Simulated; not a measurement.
# Zn4C3: from a guess to a relaxed structure, part 3 of 3

The task: take a trial cell of Zn4C3 to zero force and stress, then test the end with a random kick.

DFT PBE, scalar-relativistic, plane waves, PAW. Earlier steps stand in the parts before.

## 6. Random kick, then relaxation

Atoms are moved at random (σ = 0.1 Å a coordinate) and the cell is strained at random (σ = 1.5 % a component).

The input, input.yaml:

```yaml
crystal:
  lattice:
    - [4.452797, -0.0124834126, 0.0251716567]
    - [-0.0124834126, 4.3737678831, 0.0312130631]
    - [0.0251716567, 0.0312130631, 4.4226539495]
  atoms:
    - { symbol: Zn, position: [0.4859427102, 0.497722741, 0.5065864912] }
    - { symbol: Zn, position: [0.5044390752, -0.0017593465, -0.0038175368] }
    - { symbol: Zn, position: [1.0059423928, 0.5039240364, -0.0496686318] }
    - { symbol: Zn, position: [0.0105775493, 0.9839903313, 0.4915545993] }
    - { symbol: C, position: [0.9530278882, 0.480793433, 0.5301701251] }
    - { symbol: C, position: [0.507209147, 0.020437332, 0.5302996626] }
    - { symbol: C, position: [0.5328612373, 0.5148914728, 0.9948752904] }
basis:
  ecutwfc: 420
kpoints:
  mp_grid: { grid: [6, 6, 6] }
hamiltonian:
  xc: pbe
scf:
  occupations: { method: gaussian, width: 0.2 }
  lower_state_search: "off"
output:
  forces: true
  stress: true
  eigenvalues: true
relax:
  adjacent_minimum: "off"
  f_tol: 0.025
  max_steps: 60
  cell: { stress_tol: 0.25 }
```

Launch:

```
dft run input.yaml --threads 1 --pin off --max-ram 2048MiB --backend cpu --events-out ev --progress --plain --runs-dir out
```

What it wrote:

```text
Warning: RAYON_NUM_THREADS=1 ignored (pool sized by the plan → 1); use --threads N
Engine: dft, aarch64-unknown-linux-gnu
Pseudopotentials: kind: paw
Pseudopotential: Zn, paw, valence charge 12, recommended cutoff 420 eV (normal), Zn.paw
Pseudopotential: C, paw, valence charge 4, recommended cutoff 420 eV (normal), C.paw
Functional definition: PBE
  parameter kappa = 0.804
  parameter beta = 0.06672455060314922
  exchange = pbe_x(kappa = kappa, mu = beta*pi^2/3)
  correlation = pbe_c(beta = beta)
Crystal: 7 atoms, lattice volume = 86.126 Å³
Basis set: ecut = 420 eV, 1709 PW (Γ), exchange–correlation on 60×60×60 points (8 copies of the dense FFT grid, shifted against one another)
Bands: 37, of which v1, the nominal top of the filled ones, is band 30 counted from 1 (29 counted from 0)
Symmetry: 1 space group operations
Space group: P1 (ITA 1), of the structure as read, at distance tolerance 4.4e-5 Å
k-points: 112 of 216 (time reversal used)
Non-local potential: Zn, projectors of the file, l = 0: 2, l = 1: 2, l = 2: 3, l = 3: 1
Non-local potential: C, projectors of the file, l = 0: 2, l = 1: 2, l = 2: 1
PAW form: soft (Blöchl's): semilocal exchange-correlation on the pseudo side does not see the compensation charge
PAW one-centre angular grid: Zn, 590 points (default); XC on 64 Gauss nodes
PAW one-centre angular grid: C, 110 points (default); XC on 64 Gauss nodes
Initial density: superposition of atomic densities (neutral atoms: chi_scale 0, normalization atom), corrected by the library's trained network
Initial wavefunctions: pseudopotential atomic-orbital guess
Functional: x = pbe(κ = 0.804, μ = 0.2195149727645171), c = pbe(β = 0.06672455060314922)
SCF iter   1: F=—  HF=-14019.053841 eV  |F-HF|=—  |Δ(HF+E_count)|=         —  Δρ=4.80e-3  dr2=2.44e-2  ethr=1.77e-3  ⟨swp⟩=6.1  Hψ=15800  notcnv=0
preconditioner: auto → Kerker (q_TF=auto, 2.569 Å⁻¹)  [metal: Δε(μ)=0.007 eV  Ē_g=9.737 eV  σ=0.200 eV  W_gap=0.02  n_scr=26 (ndim 8)  ℏωp=31.0 eV  f_vac=0.000  D(μ)=3.10/eV (n_scr^D=26)]
SCF iter   2: F=—  HF=-14019.052637 eV  |F-HF|=—  |Δ(HF+E_count)|=   1.20e-3  Δρ=2.63e-3  dr2=9.07e-3  ethr=4.07e-5  ⟨swp⟩=1.8  Hψ=5578  notcnv=0
SCF iter   3: F=—  HF=-14019.051071 eV  |F-HF|=—  |Δ(HF+E_count)|=   1.57e-3  Δρ=1.08e-3  dr2=1.13e-3  ethr=1.51e-5  ⟨swp⟩=2.7  Hψ=7417  notcnv=0
SCF iter   4: F=—  HF=-14019.050659 eV  |F-HF|=—  |Δ(HF+E_count)|=   4.12e-4  Δρ=4.60e-4  dr2=3.15e-4  ethr=1.88e-6  ⟨swp⟩=2.0  Hψ=6698  notcnv=0
SCF iter   5: F=—  HF=-14019.050592 eV  |F-HF|=—  |Δ(HF+E_count)|=   6.76e-5  Δρ=1.20e-4  dr2=2.95e-5  ethr=5.25e-7  ⟨swp⟩=2.5  Hψ=7343  notcnv=0
SCF iter   6: F=—  HF=-14019.050530 eV  |F-HF|=—  |Δ(HF+E_count)|=   6.18e-5  Δρ=4.61e-5  dr2=2.57e-6  ethr=4.92e-8  ⟨swp⟩=2.9  Hψ=7607  notcnv=0
SCF iter   7: F=—  HF=-14019.050531 eV  |F-HF|=—  |Δ(HF+E_count)|=   4.51e-7  Δρ=4.71e-5  dr2=1.13e-6  ethr=4.28e-9  ⟨swp⟩=2.0  Hψ=7119  notcnv=0
SCF iter   8: F=—  HF=-14019.050530 eV  |F-HF|=—  |Δ(HF+E_count)|=   6.52e-7  Δρ=1.09e-5  dr2=1.12e-7  ethr=1.88e-9  ⟨swp⟩=2.0  Hψ=6923  notcnv=0
SCF iter   9: F=-14019.050530 eV  HF=-14019.050530 eV  |F-HF|=4.94e-9  |Δ(HF+E_count)|=   2.57e-8  Δρ=3.37e-6  dr2=7.39e-9  ethr=1.67e-10  ⟨swp⟩=8.1  Hψ=16510  notcnv=0
SCF 1 converged in 9 iterations: F = -14019.050530 eV  dr2 = 7.39e-9
relax step   1: F+E_penalty+E_count = -14019.05052988 eV  Δ(F+E_penalty+E_count) = +0.000e0 eV  max|allowed force component| = 2.585e0 eV/Å  Δτ_max = 0.0000 Å  P = -1.143 GPa  Ω = 86.126 Å³  (9 SCF iters, dr2 threshold 1.00e-7 eV, accepted)
Crystal: 7 atoms, lattice volume = 83.446 Å³
Basis set: ecut = 420 eV, 1641 PW (Γ), exchange–correlation on 60×60×60 points (8 copies of the dense FFT grid, shifted against one another)
Initial density: handed on by an earlier stage of this run
Initial wavefunctions: those handed on with the density
iter 1 solved again at ethr=8.29e-5 eV; its pass at ethr=3.10e-3 eV (dr2=4.97e-2 eV) is discarded
SCF iter   1: F=—  HF=-14019.433916 eV  |F-HF|=—  |Δ(HF+E_count)|=         —  Δρ=7.66e-3  dr2=4.95e-2  ethr=8.29e-5  ⟨swp⟩=1.0  Hψ=22558  notcnv=0
preconditioner: auto → Kerker (q_TF=auto, 2.582 Å⁻¹)  [metal: Δε(μ)=0.005 eV  Ē_g=9.889 eV  σ=0.200 eV  W_gap=0.01  n_scr=26 (ndim 8)  ℏωp=31.5 eV  f_vac=0.000  D(μ)=3.10/eV (n_scr^D=26)]
SCF iter   2: F=—  HF=-14019.425995 eV  |F-HF|=—  |Δ(HF+E_count)|=   7.92e-3  Δρ=3.96e-3  dr2=1.50e-2  ethr=8.25e-5  ⟨swp⟩=1.0  Hψ=4144  notcnv=0
SCF iter   3: F=—  HF=-14019.423434 eV  |F-HF|=—  |Δ(HF+E_count)|=   2.56e-3  Δρ=1.71e-3  dr2=1.88e-3  ethr=2.49e-5  ⟨swp⟩=2.0  Hψ=7053  notcnv=0
SCF iter   4: F=—  HF=-14019.422588 eV  |F-HF|=—  |Δ(HF+E_count)|=   8.47e-4  Δρ=5.27e-4  dr2=2.43e-4  ethr=3.14e-6  ⟨swp⟩=2.0  Hψ=7008  notcnv=0
SCF iter   5: F=—  HF=-14019.422513 eV  |F-HF|=—  |Δ(HF+E_count)|=   7.43e-5  Δρ=1.31e-4  dr2=2.14e-5  ethr=4.06e-7  ⟨swp⟩=2.7  Hψ=7534  notcnv=0
SCF iter   6: F=—  HF=-14019.422512 eV  |F-HF|=—  |Δ(HF+E_count)|=   1.54e-6  Δρ=1.01e-4  dr2=5.65e-6  ethr=3.56e-8  ⟨swp⟩=2.0  Hψ=7130  notcnv=0
SCF iter   7: F=—  HF=-14019.422509 eV  |F-HF|=—  |Δ(HF+E_count)|=   2.62e-6  Δρ=3.42e-5  dr2=1.16e-6  ethr=9.41e-9  ⟨swp⟩=2.0  Hψ=7105  notcnv=0
SCF iter   8: F=-14019.422509 eV  HF=-14019.422509 eV  |F-HF|=4.07e-8  |Δ(HF+E_count)|=   1.84e-8  Δρ=7.96e-6  dr2=1.15e-7  ethr=1.17e-9  ⟨swp⟩=5.8  Hψ=18168  notcnv=0
SCF 2 converged in 8 iterations: F = -14019.422509 eV  dr2 = 1.15e-7
relax step   2: F+E_penalty+E_count = -14019.42250908 eV  Δ(F+E_penalty+E_count) = -3.720e-1 eV  max|allowed force component| = 1.675e0 eV/Å  Δτ_max = 0.1033 Å  P = +0.176 GPa  Ω = 83.446 Å³  energy of the carried Pulay correction = +4.688e-3 eV  (8 SCF iters, dr2 threshold 7.00e-7 eV, accepted)
Crystal: 7 atoms, lattice volume = 82.588 Å³
Basis set: ecut = 420 eV, 1617 PW (Γ), exchange–correlation on 60×60×60 points (8 copies of the dense FFT grid, shifted against one another)
iter 1 solved again at ethr=2.70e-4 eV; its pass at ethr=3.10e-3 eV (dr2=1.62e-1 eV) is discarded
SCF iter   1: F=—  HF=-14019.770603 eV  |F-HF|=—  |Δ(HF+E_count)|=         —  Δρ=1.30e-2  dr2=1.62e-1  ethr=2.70e-4  ⟨swp⟩=1.0  Hψ=23718  notcnv=0
preconditioner: auto → Kerker (q_TF=auto, 2.587 Å⁻¹)  [metal: Δε(μ)=0.010 eV  Ē_g=10.009 eV  σ=0.200 eV  W_gap=0.03  n_scr=26 (ndim 8)  ℏωp=31.7 eV  f_vac=0.000  D(μ)=2.94/eV (n_scr^D=26)]
SCF iter   2: F=—  HF=-14019.741606 eV  |F-HF|=—  |Δ(HF+E_count)|=   2.90e-2  Δρ=7.37e-3  dr2=6.09e-2  ethr=2.70e-4  ⟨swp⟩=1.0  Hψ=4145  notcnv=0
SCF iter   3: F=—  HF=-14019.727554 eV  |F-HF|=—  |Δ(HF+E_count)|=   1.41e-2  Δρ=1.98e-3  dr2=2.50e-3  ethr=1.02e-4  ⟨swp⟩=2.1  Hψ=7220  notcnv=0
SCF iter   4: F=—  HF=-14019.726560 eV  |F-HF|=—  |Δ(HF+E_count)|=   9.94e-4  Δρ=1.01e-3  dr2=6.40e-4  ethr=4.17e-6  ⟨swp⟩=2.0  Hψ=7087  notcnv=0
SCF iter   5: F=—  HF=-14019.726359 eV  |F-HF|=—  |Δ(HF+E_count)|=   2.01e-4  Δρ=2.98e-4  dr2=1.02e-4  ethr=1.07e-6  ⟨swp⟩=2.7  Hψ=7711  notcnv=0
SCF iter   6: F=—  HF=-14019.726340 eV  |F-HF|=—  |Δ(HF+E_count)|=   1.97e-5  Δρ=8.99e-5  dr2=7.77e-6  ethr=1.70e-7  ⟨swp⟩=2.4  Hψ=7315  notcnv=0
SCF iter   7: F=—  HF=-14019.726339 eV  |F-HF|=—  |Δ(HF+E_count)|=   6.24e-7  Δρ=6.82e-5  dr2=2.75e-6  ethr=1.29e-8  ⟨swp⟩=2.0  Hψ=7312  notcnv=0
SCF iter   8: F=-14019.726338 eV  HF=-14019.726338 eV  |F-HF|=2.49e-8  |Δ(HF+E_count)|=   1.27e-6  Δρ=1.19e-5  dr2=1.49e-7  ethr=1.17e-9  ⟨swp⟩=5.6  Hψ=21771  notcnv=0
SCF 3 converged in 8 iterations: F = -14019.726338 eV  dr2 = 1.49e-7
relax step   3: F+E_penalty+E_count = -14019.72633767 eV  Δ(F+E_penalty+E_count) = -3.038e-1 eV  max|allowed force component| = 6.087e-2 eV/Å  Δτ_max = 0.1967 Å  P = -0.705 GPa  Ω = 82.588 Å³  energy of the carried Pulay correction = +6.221e-3 eV  (8 SCF iters, dr2 threshold 7.00e-7 eV, accepted)
Crystal: 7 atoms, lattice volume = 82.043 Å³
Basis set: ecut = 420 eV, 1599 PW (Γ), exchange–correlation on 60×60×60 points (8 copies of the dense FFT grid, shifted against one another)
iter 1 solved again at ethr=6.84e-6 eV; its pass at ethr=3.10e-3 eV (dr2=4.10e-3 eV) is discarded
SCF iter   1: F=—  HF=-14019.733002 eV  |F-HF|=—  |Δ(HF+E_count)|=         —  Δρ=2.29e-3  dr2=4.11e-3  ethr=6.84e-6  ⟨swp⟩=2.1  Hψ=21930  notcnv=0
preconditioner: auto → Kerker (q_TF=auto, 2.590 Å⁻¹)  [metal: Δε(μ)=0.019 eV  Ē_g=10.040 eV  σ=0.200 eV  W_gap=0.05  n_scr=26 (ndim 8)  ℏωp=31.8 eV  f_vac=0.000  D(μ)=2.86/eV (n_scr^D=24)]
SCF iter   2: F=—  HF=-14019.732342 eV  |F-HF|=—  |Δ(HF+E_count)|=   6.59e-4  Δρ=1.23e-3  dr2=1.42e-3  ethr=6.84e-6  ⟨swp⟩=1.1  Hψ=4487  notcnv=0
SCF iter   3: F=—  HF=-14019.732089 eV  |F-HF|=—  |Δ(HF+E_count)|=   2.53e-4  Δρ=4.39e-4  dr2=1.13e-4  ethr=2.37e-6  ⟨swp⟩=2.0  Hψ=7384  notcnv=0
SCF iter   4: F=—  HF=-14019.731939 eV  |F-HF|=—  |Δ(HF+E_count)|=   1.50e-4  Δρ=1.88e-4  dr2=2.27e-5  ethr=1.89e-7  ⟨swp⟩=2.0  Hψ=7115  notcnv=0
SCF iter   5: F=—  HF=-14019.731938 eV  |F-HF|=—  |Δ(HF+E_count)|=   1.30e-6  Δρ=4.18e-5  dr2=2.86e-6  ethr=3.79e-8  ⟨swp⟩=2.2  Hψ=7479  notcnv=0
SCF iter   6: F=-14019.731937 eV  HF=-14019.731937 eV  |F-HF|=3.70e-7  |Δ(HF+E_count)|=   5.03e-7  Δρ=2.17e-5  dr2=3.35e-7  ethr=1.17e-9  ⟨swp⟩=7.6  Hψ=22543  notcnv=0
SCF 4 converged in 6 iterations: F = -14019.731937 eV  dr2 = 3.35e-7
relax step   4: F+E_penalty+E_count = -14019.73193707 eV  Δ(F+E_penalty+E_count) = -5.599e-3 eV  max|allowed force component| = 3.047e-3 eV/Å  Δτ_max = 0.0211 Å  P = +0.087 GPa  Ω = 82.043 Å³  energy of the carried Pulay correction = +7.202e-3 eV  (6 SCF iters, dr2 threshold 7.00e-7 eV, accepted)
Crystal: 7 atoms, lattice volume = 82.120 Å³
Basis set: ecut = 420 eV, 1605 PW (Γ), exchange–correlation on 60×60×60 points (8 copies of the dense FFT grid, shifted against one another)
iter 1 solved again at ethr=4.86e-7 eV; its pass at ethr=3.10e-3 eV (dr2=2.91e-4 eV) is discarded
SCF iter   1: F=—  HF=-14019.732389 eV  |F-HF|=—  |Δ(HF+E_count)|=         —  Δρ=7.20e-4  dr2=3.16e-4  ethr=4.86e-7  ⟨swp⟩=3.7  Hψ=23579  notcnv=0
preconditioner: auto → Kerker (q_TF=auto, 2.589 Å⁻¹)  [metal: Δε(μ)=0.008 eV  Ē_g=10.047 eV  σ=0.200 eV  W_gap=0.02  n_scr=26 (ndim 8)  ℏωp=31.7 eV  f_vac=0.000  D(μ)=2.85/eV (n_scr^D=24)]
SCF iter   2: F=—  HF=-14019.732338 eV  |F-HF|=—  |Δ(HF+E_count)|=   5.13e-5  Δρ=3.87e-4  dr2=1.06e-4  ethr=4.86e-7  ⟨swp⟩=1.0  Hψ=4144  notcnv=0
SCF iter   3: F=—  HF=-14019.732225 eV  |F-HF|=—  |Δ(HF+E_count)|=   1.13e-4  Δρ=1.44e-4  dr2=1.32e-5  ethr=1.77e-7  ⟨swp⟩=2.0  Hψ=7169  notcnv=0
SCF iter   4: F=—  HF=-14019.732218 eV  |F-HF|=—  |Δ(HF+E_count)|=   6.60e-6  Δρ=5.10e-5  dr2=1.83e-6  ethr=2.20e-8  ⟨swp⟩=2.0  Hψ=7043  notcnv=0
iter 5 did not close the SCF: its close was put off for the readings that it lacked (scf_convergence_deferred on its scf_iter line)
SCF iter   5: F=-14019.732218 eV  HF=-14019.732218 eV  |F-HF|=9.05e-8  |Δ(HF+E_count)|=   6.94e-8  Δρ=1.15e-5  dr2=1.40e-7  ethr=3.05e-9  ⟨swp⟩=2.6  Hψ=7468  notcnv=0
SCF iter   6: F=-14019.732218 eV  HF=-14019.732218 eV  |F-HF|=1.93e-8  |Δ(HF+E_count)|=   1.65e-8  Δρ=5.37e-6  dr2=1.83e-8  ethr=2.33e-10  ⟨swp⟩=3.1  Hψ=18706  notcnv=0
SCF 5 converged in 6 iterations: F = -14019.732218 eV  dr2 = 1.83e-8
relax step   5: F+E_penalty+E_count = -14019.73221813 eV  Δ(F+E_penalty+E_count) = -2.811e-4 eV  max|allowed force component| = 1.371e-2 eV/Å  Δτ_max = 0.0054 Å  P = -0.037 GPa  Ω = 82.120 Å³  energy of the carried Pulay correction = +7.062e-3 eV  (6 SCF iters, dr2 threshold 2.24e-7 eV, accepted)
Initial wavefunctions: pseudopotential atomic-orbital guess (no wavefunctions were taken with the density)
iter 1 solved again at ethr=3.54e-8 eV; its pass at ethr=3.10e-3 eV (dr2=2.13e-5 eV) is discarded
SCF iter   1: F=—  HF=-14019.726556 eV  |F-HF|=—  |Δ(HF+E_count)|=         —  Δρ=1.56e-4  dr2=4.06e-6  ethr=3.54e-8  ⟨swp⟩=3.0  Hψ=27688  notcnv=0
preconditioner: auto → Kerker (q_TF=auto, 2.589 Å⁻¹)  [metal: Δε(μ)=0.006 eV  Ē_g=10.045 eV  σ=0.200 eV  W_gap=0.02  n_scr=26 (ndim 8)  ℏωp=31.7 eV  f_vac=0.000  D(μ)=2.85/eV (n_scr^D=24)]
SCF iter   2: F=—  HF=-14019.726467 eV  |F-HF|=—  |Δ(HF+E_count)|=   8.91e-5  Δρ=1.48e-4  dr2=7.40e-6  ethr=6.76e-9  ⟨swp⟩=2.0  Hψ=7512  notcnv=0
SCF iter   3: F=—  HF=-14019.726468 eV  |F-HF|=—  |Δ(HF+E_count)|=   1.70e-6  Δρ=4.63e-5  dr2=7.24e-7  ethr=6.76e-9  ⟨swp⟩=2.5  Hψ=7796  notcnv=0
SCF iter   4: F=—  HF=-14019.726468 eV  |F-HF|=—  |Δ(HF+E_count)|=   1.78e-7  Δρ=5.43e-6  dr2=2.05e-8  ethr=1.21e-9  ⟨swp⟩=2.1  Hψ=7230  notcnv=0
SCF iter   5: F=—  HF=-14019.726468 eV  |F-HF|=—  |Δ(HF+E_count)|=   4.37e-8  Δρ=3.32e-6  dr2=5.35e-9  ethr=3.42e-11  ⟨swp⟩=2.0  Hψ=7253  notcnv=0
SCF iter   6: F=-14019.726468 eV  HF=-14019.726468 eV  |F-HF|=2.22e-10  |Δ(HF+E_count)|=   1.92e-9  Δρ=1.28e-6  dr2=7.04e-10  ethr=2.92e-12  ⟨swp⟩=5.2  Hψ=16888  notcnv=0
SCF 6 converged in 6 iterations: F = -14019.726468 eV  dr2 = 7.04e-10
relax step   6: F+E_penalty+E_count = -14019.72646824 eV  Δ(F+E_penalty+E_count) = +5.750e-3 eV  max|allowed force component| = 1.372e-2 eV/Å  Δτ_max = 0.0000 Å  P = -0.086 GPa  Ω = 82.120 Å³  stress off target by 2.49e-1 GPa  SCF on the basis re-selected at this cell (its energy is not comparable with the rows above)  (6 SCF iters)
basis re-selected at this cell: Δ(F+E_penalty+E_count) = +5.750e-3 eV, ΔP = -0.049 GPa vs the last step (what re-selecting the basis moved, of the pressure what is left beyond the Pulay correction that the steps carried, after the strain that the cell walked since its last selection, with what the two solves' SCF thresholds leave and, on support functions, any second-order correction that the steps lacked; it is no measure of the basis error at this ecutwfc). This SCF's stress stands 2.49e-1 GPa from its target on what of the cell is left free (relax.cell.stress_tol is 2.50e-1 GPa) and its largest allowed force component is 1.37e-2 eV/Å (relax.f_tol is 2.50e-2 eV/Å): within both
SCF converged after 6 iterations
Free energy (F): -14019.726468 eV
Harris-Foulkes:  -14019.726468 eV  (|F-HF|=2.22e-10)
Internal energy: -14019.669376 eV  (E = F + TS)
E sigma→0 (E₀):  -14019.697922 eV
Entropy (-TS):   -0.057092 eV (-8.156 meV/atom)
Fermi energy:    10.179813 eV
--- Per-component energies (eV) ---
  E_band       = 227.154027
  E_kinetic    = 773.294472
  E_local      = -6538.822894  (includes V_loc(G=0)·N_el)
  E_nonlocal   = 2527.221743
  E_hartree    = 2716.413334
  E_xc         = -690.921374
  E_vxc        = -384.008402  (∫ρ·V_xc dr)
  E_paw        = -7594.467071  (= ΣΔE_a)
  E_vpaw       = -1583.356001  (= ΣTr[D̂ρ^β])
  E_aug_tail   = -0.001328  (compensation charges beyond the density's cutoff)
  E_ewald      = -5212.386259
  E_smearing   = -0.057092  (= −TS)
  E_closure    = 0.000000  (closes the sum)
  Σ components = -14019.726468   (vs F -14019.726468, Δ=0.00e0)
--- Forces (eV/Å), atoms counted from 1 ---
  atom   1  Zn     0.00033523     0.00553054     0.00467676
  atom   2  Zn     0.00715439     0.00048056     0.00564134
  atom   3  Zn     0.00173805    -0.00494692    -0.00213503
  atom   4  Zn    -0.00179946    -0.00063647    -0.00341396
  atom   5  C      0.00182966     0.00716294    -0.00192153
  atom   6  C      0.00446543    -0.00026014    -0.00846867
  atom   7  C     -0.01372526    -0.00732794     0.00562281
  max |Σ_I F_I| component: 2.58e-6 eV/Å
--- Stress (GPa, compression-positive) ---
       -0.247050       0.017732      -0.007419
        0.017732       0.026774       0.076326
       -0.007419       0.076326      -0.039044
  P = ⅓ Tr σ = -0.0864 GPa (-0.864 kbar)
--- Band table (eV; the first three rows and the last of 112) ---
  k-point 0: bands = ["-3.3607", "-0.5830", "-0.5690", "2.7157", "2.8027", "2.8040", "2.8073", "3.1490", "3.1531", "3.1973", "3.3010", "3.3033", "3.4537", "3.4550", "3.5140", "3.5874", "3.5894", "3.5951", "3.6757", "3.6764", "3.6790", "5.0845", "5.0921", "5.1545", "5.5151", "5.5372", "8.5029", "8.7339", "8.7892", "9.1771", "9.9775", "10.0791", "10.3064", "13.8321", "13.8464", "14.9912", "16.8529"]
  k-point 1: bands = ["-3.1888", "-0.6693", "-0.4846", "2.7641", "2.8172", "2.8206", "2.8299", "3.1362", "3.1677", "3.2013", "3.2156", "3.3119", "3.3477", "3.3707", "3.4648", "3.4690", "3.4741", "3.5861", "3.5892", "3.5905", "3.6763", "3.9474", "5.4089", "5.4443", "5.4615", "6.5703", "8.3151", "8.5994", "8.6513", "9.4644", "9.9275", "10.0069", "10.1661", "13.9107", "14.6986", "15.5628", "16.4574"]
  k-point 2: bands = ["-2.7145", "-1.0458", "-0.2734", "2.8614", "2.8669", "2.8736", "2.8824", "2.8978", "2.9830", "3.0792", "3.0952", "3.1827", "3.1904", "3.2520", "3.2705", "3.3456", "3.4332", "3.4367", "3.4629", "3.4717", "3.5893", "3.6763", "5.3096", "6.1093", "6.1410", "7.1866", "7.9526", "8.1734", "8.1911", "8.8233", "9.8781", "10.1268", "11.4641", "13.7976", "15.7897", "16.1434", "16.4251"]
  k-point 111: bands = ["-0.2974", "-0.2495", "-0.1094", "1.7496", "1.9869", "1.9993", "2.0491", "2.6379", "2.6563", "2.6778", "2.7370", "2.7407", "3.0430", "3.0531", "3.0971", "3.4927", "3.5161", "3.5238", "3.5321", "3.5335", "3.5456", "3.5908", "3.5950", "5.1009", "5.6060", "5.6476", "5.8071", "8.0420", "12.1244", "12.1284", "12.2026", "12.2284", "12.2756", "17.2668", "17.5548", "17.6650", "18.0540"]
--- Relaxed structure (5 steps of the walk, 5 accepted, 1 SCFs on fresh bases) ---
  F+E_penalty+E_count = -14019.72646824 eV   max|allowed force component| = 1.372e-2 eV/Å   (the final SCF, on the basis selected at the relaxed cell)
  cell:  # Å, volume = 82.1203 Å³
    - [4.357669859969869, 0.03708118485725323, -0.02633822351973753]
    - [0.03586672727476301, 4.339368600406809, 0.05667807237242717]
    - [-0.025661839390253537, 0.05741160312601225, 4.344012565479732]
  atoms:
    - { symbol: Zn, position: [0.5001145078522244, 0.4996035647189244, 0.49941195257735044] }
    - { symbol: Zn, position: [0.49938466959972794, 0.00033853764930326944, -3.7333550736405336e-5] }
    - { symbol: Zn, position: [1.0003732111034633, 0.5006427915164617, 0.00014635932170502892] }
    - { symbol: Zn, position: [-0.0002874643470139439, 0.9997016707280124, 0.5007387120279664] }
    - { symbol: C, position: [1.0001258117536491, 0.4995212607001414, 0.5001846776039637] }
    - { symbol: C, position: [0.4995136588881795, -0.0003865358931963601, 0.5003097579566962] }
    - { symbol: C, position: [0.5007756051497697, 0.5005787105803541, 0.9992458740630552] }
```

It took 4.5 min on 1 thread of Arm Neoverse V1, shared host; peak memory 0.51 GiB.

Relaxation path:

```
step  energy from step 1 (eV/cell)  largest force component (eV/Å)  pressure (GPa)  volume (Å³)
   1                        0.0000                          2.5850           -1.14        86.13
   2                       -0.3720                          1.6754            0.18        83.45
   3                       -0.6758                          0.0609           -0.71        82.59
   4                       -0.6814                          0.0030            0.09        82.04
   5                       -0.6817                          0.0137           -0.04        82.12
   6                       -0.6759                          0.0137           -0.09        82.12
```

Step 1 is the start. Step 6 repeats the geometry before it on a plane-wave basis chosen anew for that cell, so its energy need not be comparable with the rows above.

|  | before | after | change |
| --- | --- | --- | --- |
| a (Å) | 4.453 | 4.358 | -2.1 % |
| b (Å) | 4.374 | 4.340 | -0.8 % |
| c (Å) | 4.423 | 4.344 | -1.8 % |
| α (°) | 89.19 | 88.50 | -0.8 % |
| β (°) | 89.35 | 90.68 | +1.5 % |
| γ (°) | 90.32 | 89.04 | -1.4 % |
| volume (Å³/atom) | 12.30 | 11.73 | -4.7 % |
| shortest distance (Å) | 1.880 | 2.169 | +15.4 % |
| space group (0.01 Å) | P1 | P1 | same |

Change from the reference: +0.3 meV/atom, -0.0 % in volume. At a tolerance of 0.1 Å, which suits this loose relaxation, its space group is R-3m.

## 7. Summary of results

This closing draws on all 3 parts. Changes of volume or cell count from the first structure of part 1.

| quantity | value |
| --- | --- |
| symmetry at the end (tolerance 0.05 Å) | space group Pm-3m (No. 221) |
| conventional cell | a = 4.347 Å, b = 4.347 Å, c = 4.347 Å, α = 90.00°, β = 90.00°, γ = 90.00° |
| volume | 11.74 Å³/atom |
| energy over the elements | +1.33 eV/atom |
| gap on the mesh | none (metal) |

**Reading.** The space group Pm-3m (No. 221) is kept, and the volume per atom shrinks by 14.6 % from the first guess. With a positive formation energy it can't be a ground state. The kick test gives no clear verdict at this accuracy.
